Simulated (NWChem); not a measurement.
Molecule: trans-dichloroethylene (C2H2Cl2); SMILES Cl/C=C/Cl

Computed with NWChem. Pople sets run with spherical d functions. Geometry: optimised at PBE0/def2-SVP.

Problem. Order these by “highest occupied level (eV)”, lowest first: B3LYP/6-31+G*; B3LYP/def2-SVP; B3LYP/STO-3G.

Solution. B3LYP/6-31+G* (-7.15), B3LYP/def2-SVP (-6.89), B3LYP/STO-3G (-5.68)
